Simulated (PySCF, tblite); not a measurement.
# C5H8BFO: geometry, infrared bands and NMR shifts

Aim: predict the infrared bands and NMR shifts of C5H8BFO (`FC[C@@H]1C=CCBO1`).

Programs: tblite 0.8.0 and PySCF 2.14.0, with density-fitted response routines of our own. Each step states its level of theory. These are calculated values for one molecule in the gas phase, unless marked as measured. Atoms are numbered from 0 throughout.

## 1. The starting structure

16 atoms, charge 0, multiplicity 1; geometry from: force field or distance geometry start.

Bonds of the start (Å): F0–C1 1.37, C1–C2 1.51, C2–C3 1.46, C3–C4 1.33, C4–C5 1.51, C5–B6 1.59, B6–O7 1.47, O7–C2 1.40, C1–H8 1.11, C1–H9 1.12, C2–H10 1.10, C3–H11 1.10, C4–H12 1.10, C5–H13 1.08, C5–H14 1.10, B6–H15 1.18.

## 2. Relaxing the molecule with GFN2-xTB

What the job is given:

```
{"job": {"kind": "relax", "xc": "GFN2-xTB", "basis": "xTB"}, "charge": 0, "multiplicity": 1}
F      2.024700     0.130800    -1.380100
C      2.190200     0.389400    -0.047400
C      0.861800     0.313500     0.668400
C      0.295600    -1.021500     0.462700
C     -0.995000    -1.277500     0.305600
C     -2.013900    -0.169300     0.284400
B     -1.324300     1.245600     0.506700
O      0.092500     1.345900     0.126700
H      2.566900     1.431900     0.048300
H      2.907400    -0.365500     0.363500
H      1.047000     0.430600     1.748600
H      0.961000    -1.897400     0.467200
H     -1.334400    -2.316900     0.169200
H     -2.753600    -0.334400     1.057900
H     -2.540600    -0.104900    -0.678600
H     -1.992800     2.208700     0.420300
```

Started as:

```console
> OMP_NUM_THREADS=1 python probes_run.py task.json out
```

This one command runs all jobs of the session in turn.

The program printed:

```text
step      E/eV     max force
  0    -674.94975    3.969
  1    -675.33816    2.166
  2    -675.49340    2.100
  3    -675.58302    1.081
  4    -675.64122    0.592
  5    -675.65916    0.471
  6    -675.68515    0.470
  7    -675.71960    0.497
  8    -675.73694    0.351
  9    -675.75326    0.281
 10    -675.76524    0.273
 11    -675.77483    0.370
 12    -675.78198    0.332
 13    -675.78863    0.191
 14    -675.79473    0.177
 15    -675.80022    0.192
 16    -675.80480    0.160
 17    -675.80898    0.160
 18    -675.81334    0.162
 19    -675.81829    0.191
 20    -675.82367    0.220
 21    -675.82814    0.149
 22    -675.83077    0.116
 23    -675.83218    0.092
 24    -675.83330    0.092
 25    -675.83450    0.077
 26    -675.83543    0.071
 27    -675.83592    0.053
 28    -675.83617    0.046
 29    -675.83635    0.034
 30    -675.83648    0.027
 31    -675.83656    0.022
 32    -675.83661    0.026
 33    -675.83667    0.023
 34    -675.83672    0.018
 35    -675.83678    0.017
 36    -675.83683    0.021
 37    -675.83690    0.027
 38    -675.83696    0.018
 39    -675.83701    0.017
 40    -675.83705    0.019
 41    -675.83709    0.019
 42    -675.83713    0.016
 43    -675.83718    0.017
 44    -675.83721    0.015
 45    -675.83723    0.013
 46    -675.83725    0.012
 47    -675.83727    0.011
 48    -675.83729    0.013
 49    -675.83730    0.010
 50    -675.83732    0.011
 51    -675.83733    0.013
 52    -675.83736    0.014
 53    -675.83739    0.016
 54    -675.83743    0.018
 55    -675.83748    0.019
 56    -675.83752    0.017
 57    -675.83757    0.021
 58    -675.83762    0.020
 59    -675.83769    0.020
 60    -675.83777    0.024
 61    -675.83787    0.029
 62    -675.83804    0.037
 63    -675.83826    0.053
 64    -675.83853    0.053
 65    -675.83888    0.058
 66    -675.83932    0.066
 67    -675.83980    0.057
 68    -675.84032    0.067
 69    -675.84078    0.081
 70    -675.84094    0.158
 71    -675.84190    0.055
 72    -675.84254    0.040
 73    -675.84375    0.153
 74    -675.84464    0.067
 75    -675.84537    0.058
 76    -675.84153    0.339
 77    -675.84699    0.064
 78    -675.84784    0.070
 79    -675.84337    0.352
 80    -675.84941    0.063
 81    -675.85026    0.064
 82    -675.84884    0.288
 83    -675.85189    0.061
 84    -675.85252    0.065
 85    -675.85333    0.161
 86    -675.85410    0.081
 87    -675.85478    0.056
 88    -675.85704    0.064
 89    -675.85771    0.196
 90    -675.86010    0.112
 91    -675.86150    0.116
 92    -675.85850    0.300
 93    -675.86441    0.099
 94    -675.86536    0.101
 95    -675.86654    0.142
 96    -675.86754    0.082
 97    -675.86855    0.067
 98    -675.87023    0.072
 99    -675.87101    0.056
100    -675.87144    0.056
101    -675.87179    0.049
102    -675.87218    0.049
103    -675.87248    0.065
104    -675.87292    0.045
105    -675.87324    0.044
106    -675.87352    0.043
107    -675.87376    0.042
108    -675.87409    0.041
109    -675.87462    0.046
110    -675.87522    0.060
111    -675.87588    0.062
112    -675.87652    0.052
113    -675.87716    0.061
114    -675.87772    0.052
115    -675.87813    0.043
116    -675.87832    0.023
117    -675.87838    0.012
118    -675.87841    0.013
119    -675.87842    0.015
120    -675.87844    0.013
121    -675.87846    0.007
```

The steps of the relaxation: (not every step is listed)

```
step  energy from step 0 (eV)  largest force (eV/Å)
   0                   0.0000                3.9689
   1                  -0.3884                2.1663
   2                  -0.5436                2.0999
   3                  -0.6333                1.0807
   4                  -0.6915                0.5918
   5                  -0.7094                0.4708
   6                  -0.7354                0.4702
   7                  -0.7699                0.4966
   8                  -0.7872                0.3511
  18                  -0.8636                0.1622
  28                  -0.8864                0.0456
  38                  -0.8872                0.0184
  48                  -0.8875                0.0128
  58                  -0.8879                0.0204
  68                  -0.8906                0.0674
  78                  -0.8981                0.0699
  88                  -0.9073                0.0645
  98                  -0.9205                0.0724
 108                  -0.9243                0.0406
 116                  -0.9286                0.0228
 117                  -0.9286                0.0122
 118                  -0.9287                0.0135
 119                  -0.9287                0.0146
 120                  -0.9287                0.0127
 121                  -0.9287                0.0075
```

Distances of close pairs at the start and the end, largest changes first:

```
  bond  before (Å)  after (Å)  change (Å)
 B6–O7       1.470      1.328      -0.142
 C2–C3       1.465      1.503      +0.038
 C1–C2       1.511      1.539      +0.028
 C1–H9       1.119      1.094      -0.025
C3–H11       1.100      1.080      -0.020
C4–H12       1.102      1.082      -0.020
 C2–O7       1.397      1.416      +0.019
 C1–H8       1.113      1.094      -0.018
```

The next job starts from the end point, and lists it.

## 3. Infrared spectrum with GFN2-xTB

What the job is given:

```
{"job": {"kind": "ir", "xc": "GFN2-xTB", "basis": "xTB"}, "charge": 0, "multiplicity": 1}
F      1.146108     0.272063    -1.443126
C      1.850179     0.434015    -0.278876
C      0.944632     0.215012     0.946000
C      0.272598    -1.128001     0.885363
C     -0.956173    -1.276540     0.415104
C     -1.753139    -0.116398    -0.090352
B     -1.202063     1.231950     0.559133
O      0.034545     1.295577     1.040315
H      2.245356     1.454559    -0.286135
H      2.662992    -0.298497    -0.292340
H      1.593972     0.273429     1.832366
H      0.856991    -1.958551     1.251600
H     -1.419180    -2.253976     0.402561
H     -2.817172    -0.284195     0.084444
H     -1.630564    -0.062156    -1.176753
H     -1.836682     2.210652     0.674252
```

The program printed:

```text
mode    cm-1     km/mol
  1      77.5      2.68
  2      83.9      6.59
  3     175.9      0.48
  4     242.4      2.16
  5     333.1      3.94
  6     417.9      4.78
  7     439.4      2.85
  8     520.9      2.91
  9     634.5      0.90
 10     660.9      5.60
 11     742.4     63.33
 12     817.9     11.02
 13     836.8     22.17
 14     865.5     10.49
 15     884.5     65.00
 16     907.0      7.14
 17     910.8      2.37
 18     987.2      3.58
 19    1006.2      5.28
 20    1052.7     46.64
 21    1082.6     29.15
 22    1101.0      9.70
 23    1117.9     44.63
 24    1177.9     15.22
 25    1212.2     16.75
 26    1247.1     20.14
 27    1271.6     23.85
 28    1283.7     39.46
 29    1311.6      8.67
 30    1343.4     17.59
 31    1351.5    182.75
 32    1424.1      1.05
 33    1447.5      6.08
 34    1714.3     21.32
 35    2623.8    175.91
 36    2876.6     43.48
 37    2940.2     14.41
 38    2956.5     28.44
 39    2957.1     27.95
 40    2989.0     44.94
 41    3052.5     42.29
 42    3082.9     56.24
```

The strongest bands and the atoms that carry them (share of the mass-weighted mode):

```
cm⁻¹  km/mol                                 atoms
 742    63.3  H12 23 %, H11 18 %, C3 14 %, C1 11 %
 884    65.0             C2 20 %, C4 11 %, B6 11 %
1053    46.6                              H15 29 %
1118    44.6  C2 20 %, H15 16 %, O7 15 %, H10 10 %
1352   182.8            B6 34 %, O7 23 %, H10 19 %
2624   175.9                              H15 92 %
2989    44.9                              H13 87 %
3083    56.2                              H11 86 %
```

## 4. NMR shieldings: PBE0/pcSseg-1

The job, as its differences from that of step 3:

```diff
@@ -1,2 +1,2 @@
-{"job": {"kind": "ir", "xc": "GFN2-xTB", "basis": "xTB"}, "charge": 0, "multiplicity": 1}
+{"job": {"kind": "nmr", "xc": "PBE0", "basis": "pcSseg-1"}, "charge": 0, "multiplicity": 1}
 F      1.146108     0.272063    -1.443126
```

With the program's defaults for keys left out, this is: GIAO PBE0/pcSseg-1 NMR shielding, non-relativistic, gas phase.

The program printed:

```text
coarse grid: 13648 points
cycle   1  E = -394.6317927489  dE =  1.153e+00  |g| = 7.241e-01  |ddm| = 3.508e+00
cycle   2  E = -394.5350854908  dE =  9.671e-02  |g| = 1.058e+00  |ddm| = 1.281e+00
cycle   3  E = -394.7280665521  dE = -1.930e-01  |g| = 1.071e-01  |ddm| = 8.088e-01
cycle   4  E = -394.7300379579  dE = -1.971e-03  |g| = 4.582e-02  |ddm| = 1.017e-01
cycle   5  E = -394.7304604025  dE = -4.224e-04  |g| = 1.043e-02  |ddm| = 3.776e-02
cycle   6  E = -394.7304758805  dE = -1.548e-05  |g| = 4.304e-03  |ddm| = 9.229e-03
cycle   7  E = -394.7304793379  dE = -3.457e-06  |g| = 3.477e-04  |ddm| = 3.171e-03
final grid: 133040 points
cycle   8  E = -394.7947050964  dE = -4.481e-05  |g| = 1.187e-02  |ddm| = 2.944e-02
cycle   9  E = -394.7946736927  dE =  3.140e-05  |g| = 1.799e-02  |ddm| = 1.909e-02
cycle  10  E = -394.7947326727  dE = -5.898e-05  |g| = 1.496e-03  |ddm| = 1.133e-02
cycle  11  E = -394.7947331640  dE = -4.913e-07  |g| = 2.728e-04  |ddm| = 1.475e-03
cycle  12  E = -394.7947331755  dE = -1.155e-08  |g| = 1.100e-04  |ddm| = 2.504e-04
cycle  13  E = -394.7947331773  dE = -1.778e-09  |g| = 3.319e-05  |ddm| = 9.084e-05
cycle  14  E = -394.7947331775  dE = -1.860e-10  |g| = 9.453e-06  |ddm| = 3.244e-05
converged SCF energy = -394.7947331775

GIAO shielding tensors (ppm)
atom      isotropic    diamagn.    paramagn.     s11        s22        s33       span
  0 F      428.851     476.849     -47.998    403.098    414.702    468.753     65.655
  1 C       97.022     240.218    -143.196     67.123     86.024    137.920     70.796
  2 C      108.200     245.096    -136.895     89.532    106.808    128.260     38.728
  3 C       56.248     257.606    -201.358    -53.248     72.070    149.924    203.172
  4 C       46.723     254.117    -207.394    -73.527     46.553    167.144    240.672
  5 C      164.728     254.008     -89.280    134.750    174.234    185.199     50.449
  6 B       54.024     192.420    -138.396      8.945     49.018    104.109     95.164
  7 O      120.900     392.906    -272.006    -73.741     89.872    346.569    420.310
  8 H       26.648      27.891      -1.244     22.620     26.132     31.191      8.571
  9 H       27.059      28.410      -1.351     23.229     26.433     31.513      8.284
 10 H       26.864      29.414      -2.550     23.096     26.236     31.259      8.163
 11 H       25.698      31.753      -6.055     23.688     26.203     27.202      3.514
 12 H       25.189      30.830      -5.641     22.913     25.280     27.375      4.462
 13 H       29.870      29.901      -0.031     25.571     28.372     35.667     10.096
 14 H       30.139      31.226      -1.087     25.097     29.380     35.941     10.843
 15 H       26.240      29.396      -3.156     24.459     25.904     28.358      3.899
```

Run time: 71 s. Hardware: 1 thread of Intel Xeon at 2.50GHz, shared host; peak memory 0.79 GiB.

The references, computed at this level on geometries of the same kind, shield at (ppm): 1H TMS 31.72, 13C TMS 186.9, 19F CFCl3 170.9, 17O H2O 336.1, 11B BF3·OEt2 100.1. Their shielding less the atom's gives the shift. The references are single molecules in the gas phase, so shifts against H2O, NH3, PH3, H3PO4 or CFCl3 are not on the usual liquid scales and can be off by tens of ppm.

```
atoms                                               environment  σ (ppm)  δ (ppm)  δ scaled to CDCl3
   C4                                                 alkene CH     46.7    140.2              134.9
   C3                                                 alkene CH     56.2    130.7              125.6
   C1                                       sp3 CH2 bonded to F     97.0     89.9               85.8
   C2                                allylic sp3 CH bonded to O    108.2     78.7               74.9
   C5                               allylic sp3 CH2 bonded to B    164.7     22.2               19.7
  H12                                  hydrogen on an alkene CH    25.19     6.53               6.26
  H11                                  hydrogen on an alkene CH    25.70     6.02               5.78
  H15  hydrogen on a boron bonded to C, O, in a 6-membered ring    26.24     5.48                  –
   H8                        hydrogen on an sp3 CH2 bonded to F    26.65     5.07               4.88
  H10                 hydrogen on an allylic sp3 CH bonded to O    26.86     4.85               4.68
   H9                        hydrogen on an sp3 CH2 bonded to F    27.06     4.66               4.50
  H13                hydrogen on an allylic sp3 CH2 bonded to B    29.87     1.85               1.85
  H14                hydrogen on an allylic sp3 CH2 bonded to B    30.14     1.58               1.59
   F0                                 fluorine on an sp3 carbon    428.9   -257.9                  –
   B6             boron bonded to C, O, H, in a 6-membered ring     54.0     46.0                  –
   O7               oxygen bonded to C, B, in a 6-membered ring    120.9    215.2                  –
```

The scaled column applies a straight-line fit of computed shieldings to shifts measured in CDCl3, and one for carbons that bear F (root-mean-square error 0.16 ppm for H, 1.9 ppm for C).

The run also stored atomic charges by several schemes (e):

```
atoms  Mulliken    IAO  Hirshfeld  ESP fit
   F0     -0.33  -0.32      -0.11    -0.14
   C1      0.21   0.04       0.02    -0.25
   C2      0.03   0.06       0.05     0.61
   C3     -0.16  -0.20      -0.07    -0.56
   C4     -0.14  -0.12      -0.04     0.14
   C5     -0.42  -0.45      -0.15    -0.59
   B6      0.45   0.27       0.18     0.65
   O7     -0.47  -0.35      -0.15    -0.55
```

Mayer bond orders: F0–C1 0.90, C1–C2 0.99, C2–C3 1.03, C3–C4 1.91, C4–C5 1.07, C5–B6 0.94, B6–O7 1.26, O7–C2 0.86.

Ring of atoms C2, C3, C4, C5, B6, O7: NICS(0) 0.2, NICS(1) -1.7, NICS(1)zz -2.8 ppm (means of both faces).

## 5. Summary of results

```
                                   quantity                                               value
  strongest single infrared mode (GFN2-xTB)                               1352 cm⁻¹, 183 km/mol
               zero-point energy (GFN2-xTB)                                       77.4 kcal/mol
     13C shifts against TMS (PBE0/pcSseg-1)                  140.2, 130.7, 89.9, 78.7, 22.2 ppm
      1H shifts against TMS (PBE0/pcSseg-1)  6.53, 6.02, 5.48, 5.07, 4.85, 4.66, 1.85, 1.58 ppm
   19F shifts against CFCl3 (PBE0/pcSseg-1)                                          -257.9 ppm
11B shifts against BF3·OEt2 (PBE0/pcSseg-1)                                            46.0 ppm
     17O shifts against H2O (PBE0/pcSseg-1)                                           215.2 ppm
```

Relaxing lowered the energy by 0.929 eV in 121 steps; the close pair that moved most is B6–O7, from 1.470 to 1.328 Å. No mode is imaginary among the 42: a minimum at this level. The strongest single mode, at 1352 cm⁻¹, is spread over several atoms, B6, O7, H10 among them. Unscaled tight-binding wavenumbers are off by several per cent, some by more. Its intensities can rank the bands wrongly. At PBE0/pcSseg-1: Shielding is most anisotropic at O7 (span 420 ppm, paramagnetic term -272 ppm).
